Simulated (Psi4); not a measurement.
# A workflow on SnH3Cl (SMILES [Cl][SnH3])

Aim: a geometry optimisation (PBEh-3c/def2-mSVP), then the harmonic vibrations of SnH3Cl. 

The results are computed with Psi4 1.11.

### 1 The system as given

SnH3Cl: 5 atoms, total charge 0, spin state singlet. As SMILES, `[Cl][SnH3]`. The coordinates come from a PBE0-D4/def2-TZVP relaxation. The run starts from this shape.

Bond lengths: Cl1–Sn2 2.334 Å, Sn2–H3 1.700 Å, Sn2–H4 1.700 Å, Sn2–H5 1.700 Å. Angles: Cl1–Sn2–H3 106.1°, Cl1–Sn2–H4 106.1°, Cl1–Sn2–H5 106.1°, H3–Sn2–H4 112.7°, H3–Sn2–H5 112.7°, H4–Sn2–H5 112.7°.

### 2 A geometry optimisation at PBEh-3c/def2-mSVP (density fitting, core potential) (run 1)

clh3sn.xyz reads:

```xyz
5
ClH3Sn
Cl    -1.839400     0.332400     1.029900
Sn     0.168900    -0.044500    -0.097500
H     -0.120500     0.362900    -1.722400
H      0.522700    -1.694200     0.111100
H      1.318200     0.969900     0.637400
```

job.py reads:

```python
import psi4

psi4.set_memory(1600000000)
psi4.set_num_threads(1)
psi4.set_output_file('clh3sn.out', False)

with open('clh3sn.xyz') as f:
    atoms = ''.join(f.readlines()[2:])
molecule = psi4.geometry('0 1\n' + atoms + '')

psi4.set_options({
    'geom_maxiter': 60,
})

e_tot, wfn = psi4.optimize('pbeh-3c', molecule=molecule, return_wfn=True)
print('E =', round(e_tot, 9))
print(molecule.to_string(dtype='xyz', units='Angstrom'))
for k, v in sorted(psi4.core.scalar_variables().items()):
    print(f'{k:45s} {v:18.10f}')
```

On the command line:

```
$ python job.py
```

clh3sn.out:

```text
Psi4 1.11 release

gradient() will perform analytic gradient computation.

   => Loading Basis Set <=

    Name: DEF2-MSVP
    Role: ORBITAL
    Keyword: BASIS

    !!!  WARNING: ECP capability is in beta. Please check occupations closely.  !!!

   => PBEH3C: Empirical Dispersion <=

        s6 =       1.000000
        s8 =       0.000000
        a1 =       0.486000
        a2 =       4.500000

         ---------------------------------------------------------
                                   SCF
                              RKS Reference
                        1 Threads,   1525 MiB Core
         ---------------------------------------------------------

  ==> Geometry <==

    Molecular point group: c1
    Full point group: C1

    Geometry (in Angstrom), charge = 0, multiplicity = 1:

       Center              X                  Y                   Z               Mass
    ------------   -----------------  -----------------  -----------------  -----------------
         CL          -1.571269345055     0.294882736327     0.882064378292    34.968852682000
         SN           0.437030654945    -0.082017263673    -0.245335621708   119.902201630000
         H            0.147630654945     0.325382736327    -1.870235621708     1.007825032230
         H            0.790830654945    -1.731717263673    -0.036735621708     1.007825032230
         H            1.586330654945     0.932382736327     0.489564378292     1.007825032230

  Running in c1 symmetry.

  Rotational constants: A =      2.08899  B =      0.10916  C =      0.10916 [cm^-1]
  Rotational constants: A =  62626.32730  B =   3272.48303  C =   3272.47960 [MHz]
  Nuclear repulsion =  114.226496944951634

  Charge       = 0
  Multiplicity = 1
  Electrons    = 42
  Nalpha       = 21
  Nbeta        = 21

  ==> Algorithm <==

  SCF Algorithm Type is DF.
  DIIS enabled.
  MOM disabled.
  Fractional occupation disabled.
  Guess Type is SAD.
  Energy threshold   = 1.00e-08
  Density threshold  = 1.00e-08
  Integral threshold = 1.00e-12

  ==> Primary Basis <==

  Basis Set: DEF2-MSVP
    Blend: DEF2-MSVP
    Number of shells: 24
    Number of basis functions: 50
    Number of Cartesian functions: 53
    Spherical Harmonics?: true
    Max angular momentum: 2

  Core potential: DEF2-MSVP
    Number of shells: 4
    Number of ECP primitives: 18
    Number of ECP core electrons: 28
    Max angular momentum: 3

  ==> DFT Potential <==

   => LibXC <=

    Version 7.1.2

   => Composite Functional: PBEH3C <=

    PBE Hybrid based 3C composite method with a small basis set, gCP and D3(BJ)

    Deriv               =              1
    GGA                 =           TRUE
    Meta                =          FALSE

    Exchange Hybrid     =           TRUE
    MP2 Hybrid          =          FALSE

   => Exchange Functionals <=

    0.5800     XC_GGA_X_PBE

   => Exact (HF) Exchange <=

    0.4200               HF

   => Correlation Functionals <=

    1.0000     XC_GGA_C_PBE

   => LibXC Density Thresholds  <==

    XC_GGA_C_PBE:  1.00E-12
    XC_GGA_X_PBE:  1.00E-15

   => Molecular Quadrature <=

    Radial Scheme          =       TREUTLER
    Pruning Scheme         =           NONE
    Nuclear Scheme         =       TREUTLER

    Blocking Scheme        =         OCTREE
    BS radius alpha        =              1
    Pruning alpha          =              1
    Radial Points          =             75
    Spherical Points       =            302
    Total Points           =         108002
    Total Blocks           =            874
    Max Points             =            256
    Max Functions          =             50
    Weights Tolerance      =       1.00E-15

   => Loading Basis Set <=

    Name: (DEF2-MSVP AUX)
    Role: JKFIT
    Keyword: DF_BASIS_SCF

  ==> Integral Setup <==

  DFHelper Memory: AOs need 0.009 GiB; user supplied 0.983 GiB.
  SCF_SUBTYPE=INCORE selected. In-core MEM_DF algorithm will be used.
  Using in-core AOs.

  ==> MemDFJK: Density-Fitted J/K Matrices <==

    J tasked:                   Yes
    K tasked:                   Yes
    wK tasked:                   No
    Memory [MiB]:              1006
    Algorithm:                 Core
    Schwarz Cutoff:           1E-12
    Mask sparsity (%):       0.2400
    Fitting Condition:        1E-10

   => Auxiliary Basis Set <=

  Basis Set: (DEF2-MSVP AUX)
    Blend: DEF2-UNIVERSAL-JKFIT
    Number of shells: 102
    Number of basis functions: 400
    Number of Cartesian functions: 524
    Spherical Harmonics?: true
    Max angular momentum: 5

  Cached 100.0% of DFT collocation blocks in 0.134 [GiB].

  Minimum eigenvalue in the overlap matrix is 3.0497713462E-02.
  Reciprocal condition number of the overlap matrix is 8.5606275535E-03.
    Using symmetric orthogonalization.

  ==> Pre-Iterations <==

  SCF Guess: Superposition of Atomic Densities via on-the-fly atomic UHF (no occupation information).

   -------------------------
    Irrep   Nso     Nmo
   -------------------------
     A         50      50
   -------------------------
    Total      50      50
   -------------------------

  ==> Iterations <==

                           Total Energy        Delta E     RMS |[F,P]|

   @DF-RKS iter SAD:  -674.29782732666774   -6.74298e+02   0.00000e+00
[... 1 line left out ...]
   @DF-RKS iter   2:  -675.82881501973839   -2.22609e-02   3.08354e-03 ADIIS/DIIS
[... 1 line left out ...]
   @DF-RKS iter   4:  -675.83892033197469   -3.63759e-05   5.99732e-05 DIIS
[... 1 line left out ...]
   @DF-RKS iter   6:  -675.83892544331752   -2.58274e-07   3.06460e-06 DIIS
[... 1 line left out ...]
   @DF-RKS iter   8:  -675.83892546172353   -5.96287e-10   6.91468e-08 DIIS
[... 1 line left out ...]
  Energy and wave function converged.
[... 33 lines left out ...]
  @DF-RKS Final Energy:  -675.83892546173570
[... 4 lines left out ...]
    One-Electron Energy =               -1241.2983830629209479
[... 1 line left out ...]
    DFT Exchange-Correlation Energy =     -27.9181883596627358
[... 1 line left out ...]
    VV10 Nonlocal Energy =                  0.0000000000000000
[... 15 lines left out ...]
 Dipole X            :         28.4383453          -27.5373017            0.9010436
[... 1 line left out ...]
 Dipole Z            :        -15.9643237           15.4585340           -0.5057898
[... 127 lines left out ...]
	                                 ==> Convergence Check <==
[... 6 lines left out ...]
	   Step    Total Energy     Delta E     Max Force     RMS Force      Max Disp      RMS Disp   ~
[... 82 lines left out ...]
    Weights Tolerance      =       1.00E-15
[... 58 lines left out ...]
                           Total Energy        Delta E     RMS |[F,P]|
[... 2 lines left out ...]
   @DF-RKS iter   1:  -675.83897631388561   -3.31984e-04   7.48102e-05 DIIS
[... 1 line left out ...]
   @DF-RKS iter   3:  -675.83898736790513   -4.59515e-06   5.42600e-06 DIIS
[... 1 line left out ...]
   @DF-RKS iter   5:  -675.83898741033113   -4.18470e-09   2.46101e-07 DIIS
[... 1 line left out ...]
   @DF-RKS iter   7:  -675.83898741044118   -3.18323e-12   7.53348e-09 DIIS
[... 7 lines left out ...]
    Final Occupation by Irrep:
[... 9 lines left out ...]
    Nuclear Repulsion Energy =            113.7072870639423172
[... 1 line left out ...]
    Two-Electron Energy =                 478.6331644318100302
[... 1 line left out ...]
    Empirical Dispersion Energy =           0.0090339683474557
[... 1 line left out ...]
    Total Energy =                       -675.8389874104412911
[... 15 lines left out ...]
 Dipole Y            :         -5.3775090            5.2038892           -0.1736198
[... 43 lines left out ...]
    Weights Tolerance      =       1.00E-15
[... 49 lines left out ...]
	Measures of convergence in internal coordinates in au.
[... 6 lines left out ...]
	  Convergence Criteria     1.00e-06 *    3.00e-04 *             o    1.20e-03 *             o
[... 89 lines left out ...]
                           Total Energy        Delta E     RMS |[F,P]|
[... 2 lines left out ...]
   @DF-RKS iter   1:  -675.83899115286363   -7.90313e-04   1.51257e-05 DIIS
[... 1 line left out ...]
   @DF-RKS iter   3:  -675.83899165818002   -2.37510e-07   1.01474e-06 DIIS
[... 1 line left out ...]
   @DF-RKS iter   5:  -675.83899165959963   -1.00272e-10   6.17222e-08 DIIS
[... 1 line left out ...]
  Energy and wave function converged.
[... 21 lines left out ...]
      22A     -0.007491    23A      0.049485    24A      0.077731
      25A      0.077734    26A      0.177363    27A      0.229842
      28A      0.229843    29A      0.242843    30A      0.332757
[... 6 lines of this table left out ...]
      49A     14.963935    50A     51.736863

    Final Occupation by Irrep:
              A
    DOCC [    21 ]
    NA   [    21 ]
    NB   [    21 ]

  @DF-RKS Final Energy:  -675.83899165960497

   => Energetics <=

    Nuclear Repulsion Energy =            113.7585110790765555
    One-Electron Energy =               -1240.3705943005106747
    Two-Electron Energy =                 478.6815988167628007
    DFT Exchange-Correlation Energy =     -27.9175644929108095
    Empirical Dispersion Energy =           0.0090572379773572
    VV10 Nonlocal Energy =                  0.0000000000000000
    Total Energy =                       -675.8389916596049716

Computation Completed

Properties will be evaluated at   0.000000,   0.000000,   0.000000 [a0]

Properties computed using the SCF density matrix

 Multipole Moments:

 ------------------------------------------------------------------------------------
     Multipole            Electronic (a.u.)      Nuclear  (a.u.)        Total (a.u.)
 ------------------------------------------------------------------------------------

 L = 1.  Multiply by 2.5417464519 to convert [e a0] to [Debye]
 Dipole X            :         28.6204853          -27.7000865            0.9203988
 Dipole Y            :         -5.3708113            5.1981156           -0.1726957
 Dipole Z            :        -16.0663423           15.5496943           -0.5166480
 Magnitude           :                                                    1.0695247

 ------------------------------------------------------------------------------------

	total time  =          1 seconds =       0.02 minutes

         ------------------------------------------------------------
                                   SCF GRAD
         ------------------------------------------------------------

  ==> Geometry <==

    Molecular point group: c1
    Full point group: C1

    Geometry (in Angstrom), charge = 0, multiplicity = 1:

       Center              X                  Y                   Z               Mass
    ------------   -----------------  -----------------  -----------------  -----------------
         CL          -1.580392709198     0.296577774191     0.887173603911    34.968852682000
         SN           0.439584002815    -0.082492116536    -0.246765526985   119.902201630000
         H            0.153893436772     0.323204014197    -1.868580848843     1.007825032230
         H            0.795214737956    -1.727909206868    -0.040368583669     1.007825032230
         H            1.588465319719     0.928433925952     0.484383619237     1.007825032230

  Nuclear repulsion =  113.758511079076555

   => Molecular Quadrature <=

    Radial Scheme          =       TREUTLER
    Pruning Scheme         =           NONE
    Nuclear Scheme         =       TREUTLER

    Blocking Scheme        =         OCTREE
    BS radius alpha        =              1
    Pruning alpha          =              1
    Radial Points          =             75
    Spherical Points       =            302
    Total Points           =         108016
    Total Blocks           =            878
    Max Points             =            256
    Max Functions          =             50
    Weights Tolerance      =       1.00E-15

  -Total Gradient:
     Atom            X                  Y                   Z
    ------   -----------------  -----------------  -----------------
       1       -0.000101966359     0.000017016693     0.000056055479
       2        0.000170373296    -0.000030319900    -0.000092103494
       3       -0.000037305497     0.000027706959    -0.000076376395
       4       -0.000014313445    -0.000082232950     0.000030600462
       5        0.000037858144     0.000060236790     0.000054190867

	total time  =          1 seconds =       0.02 minutes

    			-----------------------------------------

    			 OPTKING 3.0: for geometry optimizations

    			        with contributions from

    			-----------------------------------------

	                            ===> Fragment 1 <==

	 Z (Atomic Numbers)          Masses                          Geom
	      17.000000            34.968853         -2.98650939  0.56045077  1.67651514
	      50.000000            119.902202         0.83069337 -0.15588751 -0.46631926
	       1.000000             1.007825          0.29081645  0.61076707 -3.53110605
	       1.000000             1.007825          1.50273807 -3.26527517 -0.07628557
	       1.000000             1.007825          3.00176441  1.75448585  0.91535238

	 - Coordinate -           - BOHR/RAD -       - ANG/DEG -
	 R(1,2)           =         4.435754           2.347300
	 R(2,3)           =         3.205019           1.696023
	 R(2,4)           =         3.205006           1.696016
[... 18 lines of this table left out ...]
	 O(5,2,3,4)       =        -0.807420         -46.261756

	        --- Internal Coordinate Step in ANG or DEG, aJ/ANG or AJ/DEG ---
	-------------------------------------------------------------------------------
	           Coordinate      Previous         Force          Change          New
	           ----------      --------        ------          ------        ------
	               R(1,2)       2.34730       -0.00107       -0.00045       2.34685
	               R(2,3)       1.69602       -0.00069       -0.00035       1.69568
	               R(2,4)       1.69602       -0.00064       -0.00032       1.69570
[... 18 lines of this table left out ...]
	           O(5,2,3,4)     -46.26176       -0.00000       -0.03584     -46.29760
	-------------------------------------------------------------------------------

	                                 ==> Convergence Check <==

	Measures of convergence in internal coordinates in au.

	Criteria marked as inactive (o), active & met (*), and active & unmet ( ).

	----------------------------------------------------------------------------------------------
	   Step    Total Energy     Delta E     Max Force     RMS Force      Max Disp      RMS Disp
	----------------------------------------------------------------------------------------------
	  Convergence Criteria     1.00e-06 *    3.00e-04 *             o    1.20e-03 *             o
	----------------------------------------------------------------------------------------------
	     3    -675.83899166   -4.25e-06      1.30e-04 *    4.32e-05 o    8.50e-04 *    4.24e-04 o  ~
	----------------------------------------------------------------------------------------------

Next Geometry in Ang
	Fragment 1 (Ang)

	   Cl  -1.5802368177   0.2966015670   0.8870698061
	   Sn   0.4393508548  -0.0824575605  -0.2466353473
	    H   0.1540711009   0.3230546391  -1.8682056841
	    H   0.7953073316  -1.7275114937  -0.0405267594
	    H   1.5882723185   0.9281272391   0.4841402483

    Final optimized geometry and variables:
    Molecular point group: c1
    Full point group: C1

    Geometry (in Angstrom), charge = 0, multiplicity = 1:

    CL          -1.580392709198     0.296577774191     0.887173603911
    SN           0.439584002815    -0.082492116536    -0.246765526985
    H            0.153893436772     0.323204014197    -1.868580848843
    H            0.795214737956    -1.727909206868    -0.040368583669
    H            1.588465319719     0.928433925952     0.484383619237

[set-up sections that repeat, and orbital energies of the middle runs, are left out above]
```

Standard output:

```text
Optimizer: Optimization complete!
E = -675.83899166
5
0 1 ClH3Sn
Cl                   -1.580392709198     0.296577774191     0.887173603911
Sn                    0.439584002815    -0.082492116536    -0.246765526985
H                     0.153893436772     0.323204014197    -1.868580848843
H                     0.795214737956    -1.727909206868    -0.040368583669
H                     1.588465319719     0.928433925952     0.484383619237

CURRENT ENERGY                                   -675.8389916596
CURRENT REFERENCE ENERGY                         -675.8389916596
DD SOLVATION ENERGY                                 0.0000000000
DFT FUNCTIONAL TOTAL ENERGY                      -675.8480488976
DFT TOTAL ENERGY                                 -675.8389916596
DFT VV10 ENERGY                                     0.0000000000
DFT XC ENERGY                                     -27.9175644929
DISPERSION CORRECTION ENERGY                       -0.0013762973
GRID ELECTRONS ALPHA                               20.9999994284
GRID ELECTRONS BETA                                20.9999994284
GRID ELECTRONS TOTAL                               41.9999988568
NUCLEAR REPULSION ENERGY                          113.7585110791
ONE-ELECTRON ENERGY                             -1240.3705943005
OPTIMIZATION ITERATIONS                             3.0000000000
PBEH3C DISPERSION CORRECTION ENERGY                -0.0013762973
PCM POLARIZATION ENERGY                             0.0000000000
PE ENERGY                                           0.0000000000
SCF ITERATION ENERGY                             -675.8389916596
SCF ITERATIONS                                      6.0000000000
SCF TOTAL ENERGY                                 -675.8389916596
TWO-ELECTRON ENERGY                               478.6815988168
XC GRID RADIAL POINTS                              75.0000000000
XC GRID SPHERICAL POINTS                          302.0000000000
XC GRID TOTAL POINTS                           108016.0000000000
```

Wall time 8.4 s (1 thread of Intel Xeon 6975P-C (Granite Rapids), shared host); peak memory 0.39 GiB.

Steps, from the record of the run:

```tsv
step	energy from the first frame kept (eV)	largest force (eV/Å)
0	0.0000	0.2093
1	-0.0017	0.0627
2	-0.0018	0.0101
```

After the run. Bond lengths: Cl1–Sn2 2.347 Å, Sn2–H3 1.696 Å, Sn2–H4 1.696 Å, Sn2–H5 1.696 Å. Angles: Cl1–Sn2–H3 106.2°, Cl1–Sn2–H4 106.2°, Cl1–Sn2–H5 106.2°, H3–Sn2–H4 112.6°, H3–Sn2–H5 112.6°, H4–Sn2–H5 112.6°.

### 3 Vibrational wavenumbers at PBEh-3c/def2-mSVP (density fitting, core potential) (run 2)

input.inp reads:

```
memory 1600 mb

molecule system {
  0 1
  Cl
  Sn 1 r2
  H 2 r3 1 a3
  H 2 r4 3 a4 1 d4
  H 2 r5 4 a5 3 d5

  r2 = 2.347299
  r3 = 1.696022
  a3 = 106.16226
  r4 = 1.696016
  a4 = 112.56675
  d4 = 115.73771
  r5 = 1.696019
  a5 = 112.56751
  d5 = -128.51753
  units angstrom
  symmetry c1
}

set {
  t                          298.15
  rotational_symmetry_number 3
}

E, wfn = frequency('pbeh-3c', return_wfn=True)
print_variables()
```

On the command line:

```
$ psi4 -i input.inp -o input.out -n 1
```

input.out, cut to the lines that bear on the results:

```text
[...]
    !!!  WARNING: ECP capability is in beta. Please check occupations closely.  !!!
[...]
  Running in c1 symmetry.
[...]
  Nuclear repulsion =  113.758554676603083
[...]
  Multiplicity = 1
[...]
  Nalpha       = 21
  Nbeta        = 21
[...]
    Number of basis functions: 50
[...]
   @DF-RKS iter   1:  -675.80353984678436   -1.50736e+00   5.36056e-03 DIIS/ADIIS
[...]
   @DF-RKS iter   9:  -675.83899145583177   -1.25056e-11   8.42169e-09 DIIS
[...]
  @DF-RKS Final Energy:  -675.83899145583177
   => Energetics <=
    Nuclear Repulsion Energy =            113.7585498444574057
    One-Electron Energy =               -1240.3706676151855390
    Two-Electron Energy =                 478.6816336581456994
    DFT Exchange-Correlation Energy =     -27.9175645878230796
    Empirical Dispersion Energy =           0.0090572445739006
    VV10 Nonlocal Energy =                  0.0000000000000000
    Total Energy =                       -675.8389914558316605
[...]
  -Total Gradient:
     Atom            X                  Y                   Z
    ------   -----------------  -----------------  -----------------
       1        0.000040534791    -0.000000363254    -0.000117207302
       2        0.000203361260     0.000002093611     0.000195438249
       3       -0.000005306589    -0.000088977323     0.000000259333
       4       -0.000194048085     0.000108979967     0.000062997004
       5       -0.000040802347    -0.000019176124    -0.000080684464
[...]
  ==> Harmonic Vibrational Analysis <==
[...]
  Freq [cm^-1]                 384.6611            513.7322            515.7270
[...]
  IR activ [km/mol]            48.1035             27.9791             27.6694
[...]
  Freq [cm^-1]                 736.8428            737.3410            738.6921
[...]
  IR activ [km/mol]            72.5962             72.2441             196.6712
[...]
  Freq [cm^-1]                2017.2359           2027.5865           2027.7528
[...]
  IR activ [km/mol]            43.2356             154.5011            154.4091
[...]
  Total E_0, Enthalpy at 0 [K]                                                         -675.81689446 [Eh]
[...]
  Total H, Enthalpy at  298.15 [K]                                                     -675.81206941 [Eh]
[...]
  Total G, Gibbs energy at  298.15 [K]                                                 -675.84326757 [Eh]
[...]
```

The script printed:

```text
Warning: used thermodynamics relations inappropriate for low-frequency modes: ['384.6611' '513.7322' '515.7270']
```

It took 55 s on 1 thread of Intel Xeon 6975P-C (Granite Rapids), shared host; peak memory 0.39 GiB.

(Part 1 of 2 ends here.)
